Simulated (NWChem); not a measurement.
C5H12; SMILES CCC(C)C

```xyz
17

C     -0.5108     1.8029     0.0000
C      0.7252     0.9129     0.0000
C      0.4673    -0.6016     0.0000
C     -0.2551    -1.0721    -1.2596
C     -0.2551    -1.0721     1.2596
H     -0.2265     2.8663     0.0000
H     -1.1403     1.6354    -0.8880
H     -1.1403     1.6354     0.8880
H      1.3456     1.1592     0.8798
H      1.3456     1.1592    -0.8798
H      1.4644    -1.0791     0.0000
H     -1.2821    -0.6756    -1.3124
H     -0.3298    -2.1707    -1.2858
H      0.2735    -0.7517    -2.1716
H     -1.2821    -0.6756     1.3124
H      0.2735    -0.7517     2.1716
H     -0.3298    -2.1707     1.2858
```
Atoms are numbered in this order, from 1.

Program: NWChem. Pople sets run with spherical d functions. All runs use the structure optimised with PBE0/def2-SVP. Total energies compare along this basis series because the functional is fixed.

```tsv
level	basis functions	energy (Ha)	highest occupied level (eV)	orbital gap (eV)	dipole (D)
B3LYP/STO-3G	37	-195.4255	-7.39	17.19	0.07
B3LYP/3-21G	69	-196.7028	-8.38	11.13	0.05
B3LYP/6-31G*	94	-197.7658	-8.40	10.59	0.09
B3LYP/6-31+G*	114	-197.7719	-8.56	8.70	0.14
B3LYP/def2-SVP	130	-197.6260	-8.53	9.83	0.08
B3LYP/def2-SVPD	196	-197.6394	-8.61	9.02	0.15
B3LYP/def2-TZVP	227	-197.8456	-8.58	9.31	0.15
B3LYP/6-311++G**	194	-197.8273	-8.59	[?]	0.15
```

### Question
Complete the blanks.

### Answer

- B3LYP/6-311++G**, orbital gap (eV): 8.31
